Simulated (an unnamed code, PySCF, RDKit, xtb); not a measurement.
# Isomers of Ga2Br2F4, a sample narrowed down, part 2 of 2

Which of a sample of isomers of Ga2Br2F4 is the most stable in the gas at 298.15 K, and what are its properties? The sample is small against all isomers, and the most stable one of this formula need not be in it. One structure proposed beforehand is put among the starts (marked given), to see whether the search confirms or beats it.

xtb, the unnamed code and PySCF; isolated molecules. The steps go on from the part before.

## 11. c782a at PBE0-D4/def2-TZVP

input.yaml

```yaml
crystal:
  periodic: [false, false, false]
  atoms:
    - {symbol: Br, position_ang: [0.457745, -0.439054, -1.692450]}
    - {symbol: Br, position_ang: [-0.454911, 0.441315, 1.692632]}
    - {symbol: F, position_ang: [2.611359, -0.920771, 0.943487]}
    - {symbol: F, position_ang: [0.243519, -2.802670, 0.794566]}
    - {symbol: F, position_ang: [-2.610839, 0.917059, -0.942420]}
    - {symbol: F, position_ang: [-0.246923, 2.804071, -0.795834]}
    - {symbol: Ga, position_ang: [0.942375, -1.228019, 0.573461]}
    - {symbol: Ga, position_ang: [-0.942326, 1.228069, -0.573441]}
basis:
  gaussian: {orbitals: def2-TZVP}
hamiltonian: {xc: {name: PBE0}, dispersion: d4}
```

Launch:

```console
dft run input.yaml --threads 2 --pin off --max-ram 6090MiB --events-out events.jsonl --progress --plain --runs-dir runs
```

The log of the run, shortened:

```text
Warning: RAYON_NUM_THREADS=2 ignored (pool sized by the plan → 2); use --threads N
Functional definition: PBE0
  name "PBE0"
[...]
2276 factors; their error is unknown
[...]
mean field -255689.37536513 eV, -9396.4112321852 hartree, gradient 6.0e-5 eV, S^2 0.000000; 0 other end points of the search recorded, 0 dependent functions left out
reference -255689.37539753 eV, -9396.4112333757 hartree; 84, 84 occupied and 232, 232 virtual orbitals, 2276 factors
Total energy: -255689.68897111 eV, -9396.4227569922 hartree
```

It took 11 s on 2 threads of Intel Xeon 6975P-C (Granite Rapids), shared host; peak memory 1.6 GiB.

## 12. The ranking

Energies in kcal/mol from c192c; G adds the thermal terms to the PBE0-D4/def2-TZVP energy. The columns left of the relaxed level are at the tight-binding geometries.

| label | SMILES | spin | GFN2-xTB | HF/STO-3G | r2SCAN-D4/def2-SVP | PBE0-D4/def2-SVP | PBE0-D4/def2-TZVP | G | share at equilibrium |
| --- | --- | --- | --- | --- | --- | --- | --- | --- | --- |
| c192c | [F][Ga]1([Br])[F][Ga]([F])([Br])[F]1 ‡ | singlet | 0.0 | 0.0 | 0.0 | 0.0 | 0.0 | 0.0 | 45.6 % |
| c192d | [F][Ga]1([Br])[F][Ga]([F])([Br])[F]1 ‡ | singlet | 0.5 | 2.2 | 0.8 | 0.2 | 0.2 | 0.0 | 44.8 % |
| c117a | [F][Ga]1([F])[F][Ga]([Br])([Br])[F]1 ‡ | singlet | 8.4 | 5.1 | 2.5 | 1.2 | 0.8 | 0.9 | 9.6 % |
| c782a | [F][Ga]1([F])[Br][Ga]([F])([F])[Br]1 ‡ | singlet | 13.1 | 45.3 | 18.0 | 20.8 | 14.6 | 14.9 | < 0.1 % |

‡ marks the bonded skeleton alone, with all bonds drawn single: no Lewis structure was assigned that passes a check against the bond lengths.

Lowest found: c192c, `[F][Ga]1([Br])[F][Ga]([F])([Br])[F]1` ‡, a singlet. Bond lengths: Br1–Ga7 2.240 Å, F3–Ga7 1.916 Å, F4–Ga7 1.733 Å, F6–Ga7 1.916 Å, Br2–Ga8 2.240 Å, F3–Ga8 1.916 Å, F5–Ga8 1.733 Å, F6–Ga8 1.916 Å. Some angles: Br1–Ga7–F3 113.8°, Br1–Ga7–F4 127.1°, Br1–Ga7–F6 113.8°, F3–Ga7–F4 106.4°, F3–Ga7–F6 79.0°, F4–Ga7–F6 106.3°, Ga7–F3–Ga8 101.0°, Ga7–F6–Ga8 101.0°, Br2–Ga8–F3 113.8°, Br2–Ga8–F5 127.1°.

```xyz
8

Br    1.8800   -1.9080   -0.2593
Br   -1.6092    2.6482    2.8572
F     0.0965   -0.3374    2.2900
F     2.6930    0.9029    1.7756
F    -2.4249   -0.1613    0.8214
F     0.1722    1.0772    0.3066
Ga    1.5055   -0.1034    1.0132
Ga   -1.2364    0.8437    1.5839
```

‡ marks the bonded skeleton alone, with all bonds drawn single: no Lewis structure was assigned that passes a check against the bond lengths.

## 13. Density, orbitals and dipole (PBE0/def2-SVPD)

input.yaml

```yaml
crystal:
  periodic: [false, false, false]
  atoms:
    - symbol: Br
      position_ang: [1.880012, -1.908020, -0.259275]
    - symbol: Br
      position_ang: [-1.609156, 2.648188, 2.857190]
    - symbol: F
      position_ang: [0.096524, -0.337439, 2.290047]
    - symbol: F
      position_ang: [2.693037, 0.902853, 1.775633]
    - symbol: F
      position_ang: [-2.424882, -0.161327, 0.821409]
    - symbol: F
      position_ang: [0.172214, 1.077179, 0.306552]
    - symbol: Ga
      position_ang: [1.505507, -0.103372, 1.013168]
    - symbol: Ga
      position_ang: [-1.236418, 0.843742, 1.583918]
basis:
  gaussian:
    orbitals: def2-SVPD
output: {forces: true, orbitals: {seedname: orbitals}}
total_charge: 0
hamiltonian:
  xc: pbe0
```

Launch:

```console
dft run input.yaml --threads 2 --pin off --max-ram 6090MiB --events-out events.jsonl --progress --plain --runs-dir runs
```

The log of the run, shortened:

```text
Warning: RAYON_NUM_THREADS=2 ignored (pool sized by the plan → 2); use --threads N
[... 2 set-up lines as earlier in the session ...]
[...]
2386 factors; integrals over basis functions are off by at most 2.4e-4 eV
[...]
mean field -255647.23986763 eV, -9394.8627812126 hartree, gradient 3.0e-5 eV, S^2 0.000000; 0 other end points of the search recorded, 0 dependent functions left out
[...]
Atom 3 at     2.693037     0.902853     1.775633 Å, force     0.172625     0.154349     0.116895 eV/Å
Atom 4 at    -2.424882    -0.161327     0.821409 Å, force    -0.172854    -0.154520    -0.116688 eV/Å
Atom 5 at     0.172214     1.077179     0.306552 Å, force     0.001366     0.018432    -0.025942 eV/Å
Atom 6 at     1.505507    -0.103372     1.013168 Å, force    -0.131374    -0.143118    -0.107671 eV/Å
Atom 7 at    -1.236418     0.843742     1.583918 Å, force     0.131190     0.143489     0.107369 eV/Å
Dipole moment:     0.000204    -0.000305    -0.000009 e Å
```

Wall time 14 s (2 threads of Intel Xeon 6975P-C (Granite Rapids), shared host); peak memory 1.3 GiB.

## 14. Electronic excitations (TD-PBE0/def2-SVPD)

An in-house driver calls PySCF's response routines at TD-PBE0/def2-SVPD; it has no typed input.

The log of the run:

```text
coarse grid: 50696 points
cycle   1  E = -9394.6287360168  dE = -2.468e+00  |g| = 1.218e+00  |ddm| = 4.688e+00
cycle   2  E = -9394.1970160436  dE =  4.317e-01  |g| = 2.079e+00  |ddm| = 3.516e+00
cycle   3  E = -9394.8561244726  dE = -6.591e-01  |g| = 2.014e-01  |ddm| = 2.123e+00
cycle   4  E = -9394.8620643297  dE = -5.940e-03  |g| = 6.683e-02  |ddm| = 2.296e-01
cycle   5  E = -9394.8626922813  dE = -6.280e-04  |g| = 1.511e-02  |ddm| = 5.190e-02
cycle   6  E = -9394.8627208581  dE = -2.858e-05  |g| = 5.785e-03  |ddm| = 1.620e-02
cycle   7  E = -9394.8627256855  dE = -4.827e-06  |g| = 7.127e-04  |ddm| = 4.653e-03
final grid: 99144 points
cycle   8  E = -9394.8626384467  dE = -1.678e-07  |g| = 1.047e-03  |ddm| = 4.475e-03
cycle   9  E = -9394.8626382125  dE =  2.342e-07  |g| = 1.575e-03  |ddm| = 2.491e-03
cycle  10  E = -9394.8626386306  dE = -4.181e-07  |g| = 1.282e-04  |ddm| = 1.418e-03
cycle  11  E = -9394.8626386333  dE = -2.688e-09  |g| = 1.400e-05  |ddm| = 1.392e-04
cycle  12  E = -9394.8626386333  dE = -3.638e-11  |g| = 5.342e-06  |ddm| = 1.806e-05
converged SCF energy = -9394.8626386333

Static polarisability (au): isotropic 89.161, principal 70.147 81.643 115.693

Singlet excitations
state   eV       nm        f      main configurations
  1   5.7795    214.5   0.04392   H->L 0.91, H-1->L+1 0.09
  2   5.7911    214.1   0.00001   H-1->L 0.91, H->L+1 0.09
  3   5.8038    213.6   0.00000   H-2->L 0.91, H-3->L+1 0.08
  4   5.8824    210.8   0.03001   H-3->L 0.90, H-2->L+1 0.10
  5   7.0770    175.2   0.00000   H->L+1 0.90, H-1->L 0.09
  6   7.0988    174.7   0.00823   H-1->L+1 0.90, H->L 0.09
  7   7.1218    174.1   0.00732   H-2->L+1 0.89, H-3->L 0.10
  8   7.1755    172.8   0.00000   H-3->L+1 0.90, H-2->L 0.09

Triplet excitations (Tamm-Dancoff, eV): 5.4111 5.4230 5.4545
```

The roots found:

| excited state | energy (eV) | strength |
| --- | --- | --- |
| 1 | 5.779 | 0.0439 |
| 2 | 5.791 | 0.0000 |
| 3 | 5.804 | 0.0000 |
| 4 | 5.882 | 0.0300 |
| 5 | 7.077 | 0.0000 |
| 6 | 7.099 | 0.0082 |
| 7 | 7.122 | 0.0073 |
| 8 | 7.176 | 0.0000 |

## 15. NMR shieldings (GIAO PBE0/pcSseg-1)

An in-house driver calls PySCF's response routines at GIAO PBE0/pcSseg-1; it has no typed input.

The log of the run:

```text
coarse grid: 50696 points
cycle   1  E = -9394.9281052702  dE = -2.777e+00  |g| = 1.997e+00  |ddm| = 3.567e+00
cycle   2  E = -9394.3379967570  dE =  5.901e-01  |g| = 2.734e+00  |ddm| = 2.461e+00
cycle   3  E = -9395.2492627989  dE = -9.113e-01  |g| = 4.578e-01  |ddm| = 1.779e+00
cycle   4  E = -9395.2755476565  dE = -2.628e-02  |g| = 1.663e-01  |ddm| = 2.844e-01
cycle   5  E = -9395.2785853209  dE = -3.038e-03  |g| = 4.150e-02  |ddm| = 8.795e-02
cycle   6  E = -9395.2787853402  dE = -2.000e-04  |g| = 1.027e-02  |ddm| = 2.312e-02
cycle   7  E = -9395.2787978202  dE = -1.248e-05  |g| = 2.540e-03  |ddm| = 5.280e-03
cycle   8  E = -9395.2787984477  dE = -6.275e-07  |g| = 5.900e-04  |ddm| = 1.903e-03
final grid: 99144 points
cycle   9  E = -9395.2786296048  dE = -2.738e-07  |g| = 8.792e-04  |ddm| = 2.006e-03
cycle  10  E = -9395.2786294758  dE =  1.291e-07  |g| = 1.296e-03  |ddm| = 1.896e-03
cycle  11  E = -9395.2786297383  dE = -2.625e-07  |g| = 1.322e-04  |ddm| = 1.004e-03
cycle  12  E = -9395.2786297407  dE = -2.388e-09  |g| = 2.430e-05  |ddm| = 1.039e-04
cycle  13  E = -9395.2786297407  dE = -7.640e-11  |g| = 9.591e-06  |ddm| = 1.717e-05
converged SCF energy = -9395.2786297407

GIAO shielding tensors (ppm)
atom      isotropic    diamagn.    paramagn.     s11        s22        s33       span
  0 Br    2758.178    3125.307    -367.129   2597.892   2640.234   3036.409    438.517
  1 Br    2758.152    3124.558    -366.406   2597.879   2640.190   3036.388    438.509
  2 F      318.146     479.252    -161.106    235.903    355.878    362.657    126.754
  3 F      344.679     473.707    -129.027    275.171    321.106    437.761    162.589
  4 F      344.703     475.504    -130.801    275.184    321.139    437.788    162.604
  5 F      318.155     480.144    -161.988    235.914    355.902    362.649    126.735
  6 Ga    1609.817    2638.546   -1028.729   1357.075   1501.733   1970.644    613.569
  7 Ga    1609.808    2638.756   -1028.948   1357.069   1501.747   1970.607    613.538
```

Isotropic shieldings (absolute, not shifts; non-relativistic, which misses 10 ppm and more beside bromine and heavier atoms):

| atoms | shielding (ppm) |
| --- | --- |
| Br1 | 2758.2 |
| Br2 | 2758.2 |
| F3 | 318.1 |
| F4 | 344.7 |
| F5 | 344.7 |
| F6 | 318.2 |
| Ga7 | 1609.8 |
| Ga8 | 1609.8 |

## 16. The cation at the same geometry (PBE0/def2-SVPD)

Changes to input.yaml since step 13:

```diff
@@ -1 +1,4 @@
+basis:
+  gaussian:
+    orbitals: def2-SVPD
 crystal:
@@ -19,8 +22,7 @@
       position_ang: [-1.236418, 0.843742, 1.583918]
-basis:
-  gaussian:
-    orbitals: def2-SVPD
-output: {forces: true, orbitals: {seedname: orbitals}}
-total_charge: 0
 hamiltonian:
   xc: pbe0
+total_charge: 1
+magnetization:
+  spin_polarized: true
+  initial_magnetization: 1
```

Launch:

```console
dft run input.yaml --threads 2 --pin off --max-ram 6090MiB --events-out events.jsonl --progress --plain --runs-dir runs
```

The log of the run, shortened:

```text
Warning: RAYON_NUM_THREADS=2 ignored (pool sized by the plan → 2); use --threads N
[... 2 set-up lines as earlier in the session ...]
[...]
2386 factors; integrals over basis functions are off by at most 2.4e-4 eV
[...]
mean field -255635.98058079 eV, -9394.4490100528 hartree, gradient 1.6e-6 eV, S^2 0.752914; 7 other end points of the search recorded, 0 dependent functions left out
reference -255635.98065591 eV, -9394.4490128136 hartree; 84, 83 occupied and 166, 167 virtual orbitals, 2386 factors
Total energy: -255635.98065591 eV, -9394.4490128136 hartree
```

It took 3 min on 2 threads of Intel Xeon 6975P-C (Granite Rapids), shared host; peak memory 2.3 GiB.

Difference from the parent: 11.26 eV.

## 17. The anion at the same geometry (PBE0/def2-SVPD)

input.yaml

```yaml
crystal:
  periodic: [false, false, false]
  atoms:
    - {symbol: Br, position_ang: [1.880012, -1.908020, -0.259275]}
    - {symbol: Br, position_ang: [-1.609156, 2.648188, 2.857190]}
    - {symbol: F, position_ang: [0.096524, -0.337439, 2.290047]}
    - {symbol: F, position_ang: [2.693037, 0.902853, 1.775633]}
    - {symbol: F, position_ang: [-2.424882, -0.161327, 0.821409]}
    - {symbol: F, position_ang: [0.172214, 1.077179, 0.306552]}
    - {symbol: Ga, position_ang: [1.505507, -0.103372, 1.013168]}
    - {symbol: Ga, position_ang: [-1.236418, 0.843742, 1.583918]}
basis:
  gaussian:
    orbitals: def2-SVPD
total_charge: -1
magnetization:
  spin_polarized: true
  initial_magnetization: 1
hamiltonian:
  xc: {name: PBE0}
scf:
  lower_state_search: off
```

Launch:

```console
dft run input.yaml --threads 2 --pin off --max-ram 6090MiB --events-out events.jsonl --progress --plain --runs-dir runs
```

The log of the run, shortened:

```text
Warning: RAYON_NUM_THREADS=2 ignored (pool sized by the plan → 2); use --threads N
[... 2 set-up lines as earlier in the session ...]
[...]
2386 factors; integrals over basis functions are off by at most 2.4e-4 eV
[...]
mean field -255648.20563510 eV, -9394.8982725125 hartree, gradient 1.1e-6 eV, S^2 0.751222; 0 other end points of the search recorded, 0 dependent functions left out
reference -255648.20568139 eV, -9394.8982742135 hartree; 85, 84 occupied and 165, 166 virtual orbitals, 2386 factors
Total energy: -255648.20568139 eV, -9394.8982742135 hartree
Checks for a lower state left out: stability, starts, cluster_reference, orbital_swaps, neighbouring_geometries, increment
```

Run time: 14 s. Hardware: 2 threads of Intel Xeon 6975P-C (Granite Rapids), shared host; peak memory 1.2 GiB.

Parent less the species with the added electron: 0.97 eV.

## 18. The triplet at the same geometry (PBE0/def2-SVPD)

Changes to input.yaml since step 17:

```diff
@@ -14,9 +14,6 @@
     orbitals: def2-SVPD
-total_charge: -1
 magnetization:
   spin_polarized: true
-  initial_magnetization: 1
+  initial_magnetization: 2
 hamiltonian:
   xc: {name: PBE0}
-scf:
-  lower_state_search: off
```

Launch:

```console
dft run input.yaml --threads 2 --pin off --max-ram 6090MiB --events-out events.jsonl --progress --plain --runs-dir runs
```

The log of the run, shortened:

```text
Warning: RAYON_NUM_THREADS=2 ignored (pool sized by the plan → 2); use --threads N
[... 2 set-up lines as earlier in the session ...]
[...]
2386 factors; integrals over basis functions are off by at most 2.4e-4 eV
[...]
mean field -255641.39331312 eV, -9394.6479242970 hartree, gradient 8.8e-6 eV, S^2 2.003301; 8 other end points of the search recorded, 0 dependent functions left out
reference -255641.39336741 eV, -9394.6479262924 hartree; 85, 83 occupied and 165, 167 virtual orbitals, 2386 factors
Total energy: -255641.39336741 eV, -9394.6479262924 hartree
```

It took 3.3 min on 2 threads of Intel Xeon 6975P-C (Granite Rapids), shared host; peak memory 2.3 GiB.

It lies 5.85 eV above the singlet.

## 19. Results

What follows sums up all 2 parts.

| quantity | value |
| --- | --- |
| lowest structure found | [F][Ga]1([Br])[F][Ga]([F])([Br])[F]1 ‡, singlet |
| next finalist | [F][Ga]1([Br])[F][Ga]([F])([Br])[F]1 ‡, singlet, 0.0 kcal/mol higher in G |
| share at equilibrium, among the finalists | 45.6 % |
| funnel | 39 starts, 25 minima at GFN2-xTB, 10 screening runs, 1 rescued, 5 relaxed, 4 ranked |
| dipole moment (PBE0/def2-SVPD) | 0.00 D |
| HOMO energy (PBE0/def2-SVPD) | -9.45 eV |
| LUMO energy (PBE0/def2-SVPD) | -2.46 eV |
| HOMO–LUMO gap (PBE0/def2-SVPD) | 6.99 eV |
| lowest excitation (TD-PBE0/def2-SVPD) | 5.78 eV (f = 0.044) |
| lowest triplet excitation, same level, Tamm-Dancoff | 5.41 eV |
| vertical ionisation energy | 11.26 eV |
| vertical electron affinity | 0.97 eV |
| vertical triplet less singlet | +5.85 eV |

**Reading.** The lowest structure found is `[F][Ga]1([Br])[F][Ga]([F])([Br])[F]1` ‡. The next finalist is drawn with the same bonds. At 0.0 kcal/mol the two aren't resolved. GFN2-xTB, HF/STO-3G, r2SCAN-D4/def2-SVP and PBE0-D4/def2-SVP already put its bonding pattern lowest among the structures in one piece. 2 minima inside the window were never screened. The search beats the structure proposed beforehand. The search is not exhaustive (a finite list of starts, one conformer a finalist), so a lower isomer can't be ruled out. Only 11 drawn patterns were tried, so whole families of isomers are missing, and the result ranks this sample alone.

‡ marks the bonded skeleton alone, with all bonds drawn single: no Lewis structure was assigned that passes a check against the bond lengths.
